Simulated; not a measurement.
Consider vertical energies of changing the electron count of CH₅FGeOS, SMILES C[O][GeH]([F])[SH] (unnamed code's Python interface).

The script, `ch5fgeos_ip.py`:
```python
"""Vertical ionisation energy and electron affinity of CH5FGeOS."""

import dft as az


def energy(molecule, charge=0, unpaired=0):
    calc = (
        molecule.calculation()
        .basis(gaussian="def2-SVPD")
        .functional("r2scan0")
        .accuracy("medium")
        .scf(lower_state_search="light")
    )
    if charge:
        calc = calc.charge(charge)
    if unpaired:
        calc = calc.spin("collinear", total=unpaired)
    report = calc.run(threads=1, backend="cpu").report
    if report["published_state_doubts"]:
        print("  doubts:", report["published_state_doubts"])
    return report["free_energy_ev"]


def main() -> None:
    geometry_ang = [
        ("C", [0.6282, 1.2093, -0.6617]),
        ("O", [0.0604, 0.0175, -1.1009]),
        ("Ge", [0.0267, -1.0906, 0.3028]),
        ("F", [-0.0686, -2.7325, -0.2491]),
        ("S", [-1.6206, -0.5782, 1.6535]),
        ("H", [0.5801, 1.9687, -1.5364]),
        ("H", [-0.0294, 1.7065, 0.1249]),
        ("H", [1.6703, 1.1685, -0.3327]),
        ("H", [1.4032, -0.9669, 1.1327]),
        ("H", [-2.5673, -0.7534, 0.67]),
    ]
    system = az.Crystal.molecule()
    for symbol, xyz in geometry_ang:
        system = system.atom(symbol, xyz)

    # total-energy differences at one geometry
    parent = energy(system, 0, 0)
    cation = energy(system, 1, 1)
    print(f"E(N)   = {parent:.5f} eV")
    print(f"E(N-1) = {cation:.5f} eV  (1 unpaired)")
    print(f"vertical ionisation energy {cation - parent:.3f} eV")
    anion = energy(system, -1, 1)
    print(f"E(N+1) = {anion:.5f} eV  (1 unpaired)")
    print(f"vertical electron affinity {parent - anion:.3f} eV" + ("" if anion < parent else " (unbound in this basis)"))
    print(f"fundamental gap IP - EA = {cation + anion - 2 * parent:.3f} eV")


if __name__ == "__main__":
    main()
```

What does it cost to change the electron count at this fixed geometry?

At this unrelaxed geometry removing an electron costs 10.37 eV and an added one is unbound in this basis (by 0.86 eV).

What the script printed:

Running `python ch5fgeos_ip.py` prints:
```text
E(N)   = -73218.13606 eV
E(N-1) = -73207.76325 eV  (1 unpaired)
vertical ionisation energy 10.373 eV
E(N+1) = -73217.27427 eV  (1 unpaired)
vertical electron affinity -0.862 eV (unbound in this basis)
fundamental gap IP - EA = 11.235 eV
```

What to keep in mind:
- The settings weren't tested for convergence.
- The geometry is a force-field or estimated start, not a minimum of this method, and the basis set is short of its limit. All parts are taken at fixed geometry, without zero-point energy. At an unrelaxed start these energies can be a whole eV from those at the minimum, and a small affinity can change sign.
- A negative electron affinity means that the anion is unbound here; its size hangs on the basis and tends to about zero as the basis grows, and so does its part in any gap built on it.
- Hardware and time: 2.5 min on 1 thread of Intel(R) Xeon(R) Platinum 8259CL CPU @ 2.50GHz (Skylake/Cascade Lake), on a shared host, peak memory 0.84 GiB.

(Lines on the test bed's own set-up are left out of the output.)
